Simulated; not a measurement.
**Hg3WN3: what a guessed cell relaxes into**

Aim: relax a trial structure of Hg3WN3 and see where it ends.

Method: DFT PBE, scalar-relativistic, plane waves, PAW.

1 further run of the same task is left out (set aside as unsound or not needed).

## 1. Starting point

It takes space group Pm-3m (No. 221, cubic). Conventional cell: a = 5.104 Å, b = 5.104 Å, c = 5.104 Å, α = 90.00°, β = 90.00°, γ = 90.00°. Hg (site symmetry 4/mmm) is surrounded by 2 W at 2.55 Å and 4 N at 2.55 Å. W (site symmetry m-3m) has 6 Hg at 2.55 Å as nearest neighbours. N (site symmetry 4/mmm) has 4 Hg at 2.55 Å as nearest neighbours.

As a file:

```
Hg W N
1.0
     5.10397    0.00000    0.00000
     0.00000    5.10397    0.00000
     0.00000    0.00000    5.10397
Hg W N
3 1 3
Direct
  0.50000 0.00000 0.00000
  0.00000 0.50000 0.00000
  0.00000 0.00000 0.50000
  0.00000 0.00000 0.00000
  0.00000 0.50000 0.50000
  0.50000 0.00000 0.50000
  0.50000 0.50000 0.00000
```

The cell is invented: species swapped into a database cell of Ca3PCl3 (Pm-3m, No. 221), with Hg on the Ca sites, W on the P sites and N on the Cl sites. Its size is a rough estimate.

## 2. The guess as it stands, on a coarse mesh

The input, input.yaml:

```yaml
crystal:
  lattice:
    - [5.10397183, 0.0, 0.0]
    - [0.0, 5.10397183, 0.0]
    - [0.0, 0.0, 5.10397183]
  atoms:
    - { symbol: Hg, position: [0.5, 0.0, 0.0] }
    - { symbol: Hg, position: [0.0, 0.5, 0.0] }
    - { symbol: Hg, position: [0.0, 0.0, 0.5] }
    - { symbol: W, position: [0.0, 0.0, 0.0] }
    - { symbol: "N", position: [0.0, 0.5, 0.5] }
    - { symbol: "N", position: [0.5, 0.0, 0.5] }
    - { symbol: "N", position: [0.5, 0.5, 0.0] }
basis:
  ecutwfc: 420
kpoints:
  mp_grid: { grid: [4, 4, 4] }
hamiltonian:
  xc: pbe
scf:
  occupations: { method: gaussian, width: 0.1 }
  lower_state_search: "off"
output:
  forces: true
  stress: true
  eigenvalues: true
```

The run is started by

```bash
dft run input.yaml --threads 1 --pin off --max-ram 2048MiB --backend cpu --events-out ev --progress --plain --runs-dir out
```

Output, cut to the lines that bear on the results:

```text
[...]
SCF converged after 9 iterations
Free energy (F): -52957.163490 eV
[...]
E sigma→0 (E₀):  -52957.116271 eV
Entropy (-TS):   -0.094438 eV (-13.491 meV/atom)
Fermi energy:    10.225454 eV
[...]
--- Forces (eV/Å), atoms counted from 1 ---
  atom   1  Hg     0.00000000    -0.00000000     0.00000000
  atom   2  Hg     0.00000000     0.00000000     0.00000000
  atom   3  Hg     0.00000000     0.00000000     0.00000000
  atom   4  W     -0.00000000     0.00000000     0.00000000
  atom   5  N      0.00000000    -0.00000000     0.00000000
  atom   6  N      0.00000000    -0.00000000    -0.00000000
  atom   7  N      0.00000000    -0.00000000    -0.00000000
[...]
--- Stress (GPa, compression-positive) ---
        3.049776       0.000000       0.000000
        0.000000       3.049776       0.000000
        0.000000       0.000000       3.049776
  P = ⅓ Tr σ = 3.0498 GPa (30.498 kbar)
--- Band table (eV; the first three rows and the last of 10) ---
[...]
```

Wall time 4.9 s (1 thread of Arm Neoverse V1, shared host); peak memory 0.39 GiB.

From the probe: pressure 3.0 GPa, largest force 0.00 eV/Å, gap on this mesh none (metal). A cheap, loose relaxation comes first.

## 3. A loose first relaxation

input.yaml: that of step 2 with these lines changed.

```diff
@@ -26 +26,9 @@
   eigenvalues: true
+  populations: true
+magnetization:
+  spin_polarized: true
+relax:
+  adjacent_minimum: "off"
+  f_tol: 0.04
+  max_steps: 70
+  cell: { stress_tol: 0.4 }
```

The run is started by

```bash
dft run input.yaml --threads 1 --pin off --max-ram 2048MiB --backend cpu --events-out ev --progress --plain --runs-dir out
```

Output:

```text
Warning: RAYON_NUM_THREADS=1 ignored (pool sized by the plan → 1); use --threads N
Engine: dft, aarch64-unknown-linux-gnu
Pseudopotentials: kind: paw
Pseudopotential: Hg, paw, valence charge 20, recommended cutoff 420 eV (normal), Hg.paw
Pseudopotential: W, paw, valence charge 14, recommended cutoff 420 eV (normal), W.paw
Pseudopotential: N, paw, valence charge 5, recommended cutoff 420 eV (normal), N.paw
Functional definition: PBE
  parameter kappa = 0.804
  parameter beta = 0.06672455060314922
  exchange = pbe_x(kappa = kappa, mu = beta*pi^2/3)
  correlation = pbe_c(beta = beta)
Crystal: 7 atoms, lattice volume = 132.961 Å³
Basis set: ecut = 420 eV, 2553 PW (Γ), exchange–correlation on 72×72×72 points (8 copies of the dense FFT grid, shifted against one another)
Bands: 54, of which v1, the nominal top of the filled ones, is band 45 counted from 1 (44 counted from 0)
Symmetry: 48 space group operations
Space group: Pm-3m (ITA 221), of the structure as read, at distance tolerance 5.1e-5 Å
k-points: 10 of 64
Non-local potential: Hg, projectors of the file, l = 0: 3, l = 1: 2, l = 2: 2, l = 3: 1
Non-local potential: W, projectors of the file, l = 0: 3, l = 1: 2, l = 2: 2, l = 3: 1
Non-local potential: N, projectors of the file, l = 0: 2, l = 1: 2, l = 2: 1
PAW form: soft (Blöchl's): semilocal exchange-correlation on the pseudo side does not see the compensation charge
PAW one-centre angular grid: Hg, 590 points (default); XC on 64 Gauss nodes
PAW one-centre angular grid: W, 590 points (default); XC on 64 Gauss nodes
PAW one-centre angular grid: N, 110 points (default); XC on 64 Gauss nodes
Initial density: superposition of atomic densities (chi_scale 0.1, normalization cell, long waves kept (reshape's long-wave potential 0.06 eV rms))
Initial wavefunctions: pseudopotential atomic-orbital guess
Functional: x = pbe(κ = 0.804, μ = 0.2195149727645171), c = pbe(β = 0.06672455060314922)
SCF iter   1: F=—  HF=-52957.793774 eV  |F-HF|=—  |Δ(HF+E_count)|=         —  Δρ=3.21e-2 (↑3.21e-2 ↓3.21e-2)  dr2=9.68e0  dr2_m=0.00e0  M=0.000 μB ∫|m|=0.000 μB  β_m=0.30  ethr=3.10e-3  ⟨swp⟩=6.2  Hψ=1878  notcnv=0
preconditioner: auto → Kerker (q_TF=auto, 2.552 Å⁻¹)  [metal: Δε(μ)=0.025 eV  Ē_g=8.115 eV  σ=0.100 eV  W_gap=0.14  n_scr=32 (ndim 8)  ℏωp=24.3 eV  f_vac=0.103  D(μ)=18.26/eV (n_scr^D=256)]
spin=Collinear: Kerker preconditioning applied to the charge; magnetization (m = ρ↑ − ρ↓) channel mixes plain (no charge-response kernel on spin).
SCF iter   2: F=—  HF=-52957.434501 eV  |F-HF|=—  |Δ(HF+E_count)|=   3.59e-1  Δρ=2.37e-2 (↑2.37e-2 ↓2.37e-2)  dr2=4.37e0  dr2_m=0.00e0  M=0.000 μB ∫|m|=0.000 μB  β_m=0.26  ethr=3.10e-3  ⟨swp⟩=2.1  Hψ=731  notcnv=0  defer=16
SCF iter   3: F=—  HF=-52951.052687 eV  |F-HF|=—  |Δ(HF+E_count)|=    6.38e0  Δρ=8.62e-2 (↑8.16e-2 ↓8.62e-2)  dr2=3.49e0  dr2_m=8.26e0  M=10.308 μB ∫|m|=10.308 μB  ethr=3.10e-3  ⟨swp⟩=2.0  Hψ=595  notcnv=0  defer=14
Mixer restart at iter 3: flushing history
SCF iter   4: F=—  HF=-52957.812670 eV  |F-HF|=—  |Δ(HF+E_count)|=         —  Δρ=2.19e-2 (↑1.71e-2 ↓2.19e-2)  dr2=2.87e0  dr2_m=2.26e-1  M=7.853 μB ∫|m|=7.872 μB  β_m=0.26  ethr=3.10e-3  ⟨swp⟩=3.6  Hψ=2328  notcnv=0  defer=24
SCF iter   5: F=—  HF=-52957.740657 eV  |F-HF|=—  |Δ(HF+E_count)|=   7.20e-2  Δρ=1.89e-2 (↑1.87e-2 ↓1.89e-2)  dr2=2.44e-1  dr2_m=3.67e-1  M=6.811 μB ∫|m|=6.887 μB  β_m=0.37  ethr=3.10e-3  ⟨swp⟩=1.1  Hψ=1255  notcnv=0  defer=37
SCF iter   6: F=—  HF=-52957.962060 eV  |F-HF|=—  |Δ(HF+E_count)|=   2.21e-1  Δρ=1.57e-2 (↑1.57e-2 ↓1.46e-2)  dr2=1.19e-1  dr2_m=2.47e-1  M=6.297 μB ∫|m|=6.415 μB  β_m=0.12  ethr=2.75e-4  ⟨swp⟩=1.2  Hψ=1046  notcnv=0  defer=49
SCF iter   7: F=—  HF=-52958.070350 eV  |F-HF|=—  |Δ(HF+E_count)|=   1.08e-1  Δρ=1.33e-2 (↑1.33e-2 ↓1.28e-2)  dr2=9.90e-2  dr2_m=1.83e-1  M=6.071 μB ∫|m|=6.205 μB  β_m=0.30  ethr=1.34e-4  ⟨swp⟩=1.2  Hψ=1048  notcnv=0  defer=50
SCF iter   8: F=—  HF=-52958.303393 eV  |F-HF|=—  |Δ(HF+E_count)|=   2.33e-1  Δρ=4.71e-3 (↑4.56e-3 ↓4.71e-3)  dr2=3.10e-2  dr2_m=2.07e-2  M=5.502 μB ∫|m|=5.640 μB  β_m=0.60  ethr=1.11e-4  ⟨swp⟩=2.0  Hψ=1894  notcnv=0  defer=50
SCF iter   9: F=—  HF=-52958.348553 eV  |F-HF|=—  |Δ(HF+E_count)|=   4.52e-2  Δρ=3.31e-3 (↑2.26e-3 ↓3.31e-3)  dr2=2.92e-2  dr2_m=7.44e-3  M=5.023 μB ∫|m|=5.181 μB  β_m=0.69  ethr=3.49e-5  ⟨swp⟩=2.0  Hψ=2057  notcnv=0  defer=36
SCF iter  10: F=—  HF=-52958.360337 eV  |F-HF|=—  |Δ(HF+E_count)|=   1.18e-2  Δρ=1.30e-3 (↑7.28e-4 ↓1.30e-3)  dr2=2.04e-3  dr2_m=7.70e-4  M=4.647 μB ∫|m|=4.813 μB  β_m=0.84  ethr=3.28e-5  ⟨swp⟩=2.0  Hψ=1917  notcnv=0  defer=36
SCF iter  11: F=—  HF=-52958.362270 eV  |F-HF|=—  |Δ(HF+E_count)|=   1.93e-3  Δρ=7.58e-4 (↑4.69e-4 ↓7.58e-4)  dr2=1.55e-3  dr2_m=3.49e-4  M=4.730 μB ∫|m|=4.887 μB  β_m=0.92  ethr=2.29e-6  ⟨swp⟩=2.1  Hψ=1788  notcnv=0  defer=33
SCF iter  12: F=—  HF=-52958.363720 eV  |F-HF|=—  |Δ(HF+E_count)|=   1.45e-3  Δρ=1.15e-4 (↑1.15e-4 ↓8.44e-5)  dr2=4.82e-5  dr2_m=6.57e-6  M=4.652 μB ∫|m|=4.814 μB  β_m=0.96  ethr=1.74e-6  ⟨swp⟩=2.1  Hψ=1796  notcnv=0  defer=33
SCF iter  13: F=—  HF=-52958.363722 eV  |F-HF|=—  |Δ(HF+E_count)|=   2.17e-6  Δρ=8.02e-5 (↑8.02e-5 ↓7.72e-5)  dr2=9.80e-6  dr2_m=5.42e-6  M=4.647 μB ∫|m|=4.812 μB  β_m=0.98  ethr=5.42e-8  ⟨swp⟩=2.5  Hψ=1644  notcnv=0  defer=33
SCF iter  14: F=—  HF=-52958.363756 eV  |F-HF|=—  |Δ(HF+E_count)|=   3.36e-5  Δρ=5.76e-5 (↑5.76e-5 ↓5.65e-5)  dr2=3.66e-6  dr2_m=3.26e-6  M=4.650 μB ∫|m|=4.815 μB  β_m=0.99  ethr=1.10e-8  ⟨swp⟩=2.5  Hψ=1623  notcnv=0  defer=33
SCF iter  15: F=—  HF=-52958.363765 eV  |F-HF|=—  |Δ(HF+E_count)|=   9.64e-6  Δρ=3.83e-5 (↑3.04e-5 ↓3.83e-5)  dr2=1.35e-6  dr2_m=1.22e-6  M=4.652 μB ∫|m|=4.817 μB  β_m=1.00  ethr=4.12e-9  ⟨swp⟩=2.5  Hψ=1622  notcnv=0  defer=33
SCF iter  16: F=—  HF=-52958.363768 eV  |F-HF|=—  |Δ(HF+E_count)|=   2.81e-6  Δρ=1.38e-5 (↑7.99e-6 ↓1.38e-5)  dr2=2.59e-7  dr2_m=1.22e-7  M=4.655 μB ∫|m|=4.820 μB  β_m=1.00  ethr=1.52e-9  ⟨swp⟩=2.8  Hψ=1955  notcnv=0  defer=33
SCF iter  17: F=—  HF=-52958.363768 eV  |F-HF|=—  |Δ(HF+E_count)|=   2.97e-7  Δρ=5.72e-6 (↑1.69e-6 ↓5.72e-6)  dr2=1.58e-7  dr2_m=6.35e-9  M=4.656 μB ∫|m|=4.821 μB  β_m=0.99  ethr=1.12e-10  ⟨swp⟩=11.2  Hψ=4227  notcnv=0
iter 18 did not close the SCF: its close was put off until two iterations running show no level that it waits for move by more than its bar (scf_convergence_deferred on its scf_iter line)
SCF iter  18: F=-52958.363768 eV  HF=-52958.363768 eV  |F-HF|=9.36e-9  |Δ(HF+E_count)|=   4.88e-9  Δρ=1.34e-6 (↑1.22e-6 ↓1.34e-6)  dr2=1.42e-8  dr2_m=6.00e-10  M=4.656 μB ∫|m|=4.821 μB  β_m=0.99  ethr=1.12e-10  ⟨swp⟩=3.5  Hψ=2808  notcnv=0
SCF iter  19: F=-52958.363768 eV  HF=-52958.363768 eV  |F-HF|=1.75e-10  |Δ(HF+E_count)|=   2.52e-9  Δρ=4.53e-7 (↑4.21e-7 ↓4.53e-7)  dr2=3.49e-10  dr2_m=1.83e-10  M=4.656 μB ∫|m|=4.821 μB  ethr=1.60e-11  ⟨swp⟩=1.6  Hψ=2514  notcnv=0
SCF 1 converged in 19 iterations: F = -52958.363768 eV  dr2 = 3.49e-10
relax step   1: F+E_penalty+E_count = -52958.36376850 eV  Δ(F+E_penalty+E_count) = +0.000e0 eV  max|allowed force component| = 2.645e-29 eV/Å  Δτ_max = 0.0000 Å  P = +7.632 GPa  Ω = 132.961 Å³  (19 SCF iters, dr2 threshold 1.00e-7 eV, accepted)
[... 20 lines left out ...]
relax step   2: F+E_penalty+E_count = -52958.56728650 eV  Δ(F+E_penalty+E_count) = -2.035e-1 eV  max|allowed force component| = 4.525e-29 eV/Å  Δτ_max = 0.0000 Å  P = -2.088 GPa  Ω = 153.500 Å³  energy of the carried Pulay correction = -2.837e-2 eV  (12 SCF iters, dr2 threshold 7.00e-7 eV, accepted)
[... 17 lines left out ...]
relax step   3: F+E_penalty+E_count = -52958.61964707 eV  Δ(F+E_penalty+E_count) = -5.236e-2 eV  max|allowed force component| = 1.072e-29 eV/Å  Δτ_max = 0.0000 Å  P = -0.871 GPa  Ω = 148.570 Å³  energy of the carried Pulay correction = -2.194e-2 eV  (11 SCF iters, dr2 threshold 7.00e-7 eV, accepted)
[... 15 lines left out ...]
relax step   4: F+E_penalty+E_count = -52958.62989655 eV  Δ(F+E_penalty+E_count) = -1.025e-2 eV  max|allowed force component| = 1.733e-29 eV/Å  Δτ_max = 0.0000 Å  P = +0.075 GPa  Ω = 145.985 Å³  energy of the carried Pulay correction = -1.848e-2 eV  (9 SCF iters, dr2 threshold 7.00e-7 eV, accepted)
[... 11 lines left out ...]
relax step   5: F+E_penalty+E_count = -52958.65736931 eV  Δ(F+E_penalty+E_count) = -2.747e-2 eV  max|allowed force component| = 1.173e-29 eV/Å  Δτ_max = 0.0000 Å  P = +0.307 GPa  Ω = 145.985 Å³  stress off target by 3.07e-1 GPa  SCF on the basis re-selected at this cell (its energy is not comparable with the rows above)  (6 SCF iters)
basis re-selected at this cell: Δ(F+E_penalty+E_count) = -2.747e-2 eV, ΔP = +0.232 GPa vs the last step (what re-selecting the basis moved, of the pressure what is left beyond the Pulay correction that the steps carried, after the strain that the cell walked since its last selection, with what the two solves' SCF thresholds leave and, on support functions, any second-order correction that the steps lacked; it is no measure of the basis error at this ecutwfc). This SCF's stress stands 3.07e-1 GPa from its target on what of the cell is left free (relax.cell.stress_tol is 4.00e-1 GPa) and its largest allowed force component is 1.17e-29 eV/Å (relax.f_tol is 4.00e-2 eV/Å): within both
SCF converged after 6 iterations
Magnetization: 4.5347 μB (46.7674 up, 42.2326 down)
Absolute magnetization: 5.1725 μB (∫|ρ↑−ρ↓|, with the PAW one-centre terms)
Spin contamination: 0.3216 ħ² per cell (⟨S²⟩ above its minimum at these occupations)
Per-site moments (μB) at R_I (Å): [(0.028458422464362407, 1.0860015988162053), (0.028458422464361866, 1.0860015988162053), (0.028458422464362827, 1.0860015988162053), (-0.04021983481372293, 1.0860015988162053), (1.422835218602027, 1.0860015988162053), (1.422835218602026, 1.0860015988162053), (1.422835218602026, 1.0860015988162053)]
Free energy (F): -52958.657369 eV
Harris-Foulkes:  -52958.657369 eV  (|F-HF|=2.55e-10)
Internal energy: -52958.637304 eV  (E = F + TS)
E sigma→0 (E₀):  -52958.647337 eV
Entropy (-TS):   -0.020065 eV (-2.866 meV/atom)
Fermi energy:    9.126395 eV
--- Per-component energies (eV) ---
  E_band       = -1711.989843
  E_kinetic    = 2614.860911
  E_local      = -11966.874223  (includes V_loc(G=0)·N_el)
  E_nonlocal   = 361.730013
  E_hartree    = 5007.181778
  E_xc         = -1096.006124
  E_vxc        = -1237.878787  (∫ρ·V_xc dr)
  E_paw        = -38771.223143  (= ΣΔE_a)
  E_vpaw       = -1498.197810  (= ΣTr[D̂ρ^β])
  E_aug_tail   = 0.003007  (compensation charges beyond the density's cutoff)
  E_ewald      = -9108.309524
  E_smearing   = -0.020065  (= −TS)
  E_closure    = -0.000000  (closes the sum)
  Σ components = -52958.657369   (vs F -52958.657369, Δ=0.00e0)
--- Forces (eV/Å), atoms counted from 1 ---
  atom   1  Hg     0.00000000     0.00000000     0.00000000
  atom   2  Hg     0.00000000    -0.00000000    -0.00000000
  atom   3  Hg     0.00000000     0.00000000     0.00000000
  atom   4  W     -0.00000000     0.00000000    -0.00000000
  atom   5  N      0.00000000     0.00000000     0.00000000
  atom   6  N      0.00000000    -0.00000000     0.00000000
  atom   7  N     -0.00000000    -0.00000000     0.00000000
  max |Σ_I F_I| component: 1.81e-29 eV/Å
--- Stress (GPa, compression-positive) ---
        0.307129      -0.000000       0.000000
       -0.000000       0.307129       0.000000
        0.000000       0.000000       0.307129
  P = ⅓ Tr σ = 0.3071 GPa (3.071 kbar)
--- Band table (eV; the first three rows and the last of 20) ---
  k-point 0 ↑: bands = ["-105.5020", "-105.5020", "-105.5020", "-65.0213", "-54.1281", "-54.1281", "-54.1281", "-53.8444", "-53.8444", "-53.8444", "-53.8441", "-53.8441", "-53.8441", "-29.2904", "-29.2904", "-29.2904", "-4.9593", "-4.5739", "-4.5739", "0.7760", "1.4499", "1.4499", "1.8464", "1.8464", "1.8464", "2.9623", "2.9623", "2.9623", "2.9921", "2.9921", "2.9921", "3.1584", "3.3234", "3.3234", "5.1826", "5.7380", "5.7380", "5.7380", "6.5806", "6.5806", "6.6629", "6.6629", "6.6629", "7.1652", "7.1652", "7.1652", "9.9752", "9.9752", "9.9752", "12.0887", "12.0887", "12.0887", "14.0617", "14.0617"]
[... 3 lines left out ...]
--- Relaxed structure (4 steps of the walk, 4 accepted, 1 SCFs on fresh bases) ---
  F+E_penalty+E_count = -52958.65736931 eV   max|allowed force component| = 1.173e-29 eV/Å   (the final SCF, on the basis selected at the relaxed cell)
  cell:  # Å, volume = 145.9854 Å³
    - [5.265462297290692, 4.493836536903551e-34, 8.9876730738071e-34]
    - [1.2197556314452493e-33, 5.265462297290692, 0.0]
    - [8.9876730738071e-34, 0.0, 5.265462297290692]
  atoms:
    - { symbol: Hg, position: [0.5, -1.2512280713825605e-46, -1.9201141677302334e-47] }
    - { symbol: Hg, position: [-2.8395452280019487e-46, 0.5, -1.9202198825588097e-47] }
    - { symbol: Hg, position: [-3.4399550924770595e-46, 6.363281844862438e-47, 0.5] }
    - { symbol: W, position: [-7.901500538018592e-46, -1.9304338181043352e-47, 6.087505585133247e-47] }
    - { symbol: N, position: [6.740926420029325e-46, 0.5, 0.5] }
    - { symbol: N, position: [0.5, 7.864877435917295e-47, 0.5] }
    - { symbol: N, position: [0.5, 0.5, -2.7775370867278097e-47] }
--- Löwdin populations: 7 sites ---
  site symbol       q [e]    m [muB]
     0     Hg     18.9788    -0.0128
     1     Hg     18.9788    -0.0128
     2     Hg     18.9788    -0.0128
     3      W     14.4898    -0.1082
     4      N      5.6146     1.6071
     5      N      5.6146     1.6071
     6      N      5.6146     1.6071
  spilling = 0.008203 (of n_electrons = 89.000000)
```

Wall time 59 s (1 thread of Arm Neoverse V1, shared host); peak memory 0.47 GiB.

The steps of the relaxation:

| step | energy from step 1 (eV/cell) | largest force component (eV/Å) | pressure (GPa) | volume (Å³) |
| --- | --- | --- | --- | --- |
| 1 | 0.0000 | 0.0000 | 7.63 | 132.96 |
| 2 | -0.2035 | 0.0000 | -2.09 | 153.50 |
| 3 | -0.2559 | 0.0000 | -0.87 | 148.57 |
| 4 | -0.2661 | 0.0000 | 0.07 | 145.99 |
| 5 | -0.2936 | 0.0000 | 0.31 | 145.99 |

Step 1 is the start. Step 5 repeats the geometry before it on a plane-wave basis chosen anew for that cell, so its energy need not be comparable with the rows above.

|  | before | after | change |
| --- | --- | --- | --- |
| a (Å) | 5.104 | 5.265 | +3.2 % |
| b (Å) | 5.104 | 5.265 | +3.2 % |
| c (Å) | 5.104 | 5.265 | +3.2 % |
| volume (Å³/atom) | 18.99 | 20.86 | +9.8 % |
| shortest distance (Å) | 2.552 | 2.633 | +3.2 % |
| space group (0.01 Å) | Pm-3m | Pm-3m | same |

The run keeps the 48 symmetry operations of the start, so it could not have lowered the symmetry.

Per atom:

| atom | moment in the atom's sphere (μB) | Löwdin electrons |
| --- | --- | --- |
| Hg1 | 0.03 | 18.98 |
| Hg2 | 0.03 | 18.98 |
| Hg3 | 0.03 | 18.98 |
| W4 | -0.04 | 14.49 |
| N5 | 1.42 | 5.61 |
| N6 | 1.42 | 5.61 |
| N7 | 1.42 | 5.61 |

The Löwdin counts miss 0.73 of the 89 electrons, which the atomic orbitals do not span, so they are no charges.

[end of part 1 of 3]
